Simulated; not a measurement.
# Hf5Te: a trial structure relaxed, part 4 of 4

Aim: relax a trial structure of Hf5Te and see where it ends.

DFT PBE, scalar-relativistic, plane waves, PAW. The steps go on from the part before.

### 5 A run with other settings

File input.yaml:

```yaml
crystal:
  lattice:
    - [0.0, 4.1364242233, 4.1364242233]
    - [4.1364242233, 0.0, 4.1364242233]
    - [4.1364242233, 4.1364242233, 0.0]
  atoms:
    - { symbol: Hf, position: [0.25, 0.25, 0.25] }
    - { symbol: Hf, position: [0.6220153902, 0.6220153902, 0.6220153902] }
    - { symbol: Hf, position: [0.1339538294, 0.6220153902, 0.6220153902] }
    - { symbol: Hf, position: [0.6220153902, 0.6220153902, 0.1339538294] }
    - { symbol: Hf, position: [0.6220153902, 0.1339538294, 0.6220153902] }
    - { symbol: Te, position: [0.0, 0.0, 0.0] }
basis:
  ecutwfc: 420
kpoints:
  mp_grid: { grid: [8, 8, 8] }
hamiltonian:
  xc: pbe
scf:
  occupations: { method: fermi_dirac, width: 0.3 }
  n_extra_bands: 0
  max_iter: 50
output:
  forces: true
  eigenvalues: true
  stress: true
```

The run is started by

```bash
> dft run input.yaml --threads 1 --pin off --max-ram 2560MiB --backend cpu --events-out ev --progress --plain --runs-dir out
```

Output:

```text
Error: inconsistent input (scf.n_extra_bands, scf.occupations.method): n_bands = 73 leaves no empty band above the 73 bands per channel that the deck's 146 electrons occupy, and the occupations search for the Fermi level (a smearing at a finite width, or tetrahedra): a level found among occupied bands alone can fill a metal as an insulator; raise scf.n_extra_bands until at least 74 bands are solved (omitted, it auto-derives to 93) (see scf.n_extra_bands in the input reference)
```

Wall time 0.16 s (1 thread of Intel Xeon at 2.70GHz, shared host); peak memory 0.085 GiB.

### 6 Diagnosis

Nothing was computed: the input was turned down at the start. It says: «inconsistent input (scf.n_extra_bands, scf.occupations.method): n_bands = 73 leaves no empty band above the 73 bands per channel that the deck's 146 electrons occupy ...»

In the input, scf.occupations.method is fermi_dirac; scf.occupations.width is 0.3; scf.n_extra_bands is 0. There are no spare bands for the search of the Fermi level.


### 7 Outcome

The summary covers parts 1 to 4. Changes of volume or cell count from the first structure of part 1.

| quantity | value |
| --- | --- |
| symmetry at the end (tolerance 0.05 Å) | space group F-43m (No. 216) |
| conventional cell | a = 8.273 Å, b = 8.273 Å, c = 8.273 Å, α = 90.00°, β = 90.00°, γ = 90.00° |
| volume | 23.59 Å³/atom |
| energy over the elements | +0.34 eV/atom |
| gap on the mesh | none (metal) |

What this shows: The space group F-43m (No. 216) is kept, and the volume per atom grows by 9.4 % from the first guess. With a positive formation energy it can't be a ground state. No finished test with a distortion of lower symmetry is shown, so the end may be a saddle point. The runs treat Hf, Te without spin-orbit coupling.
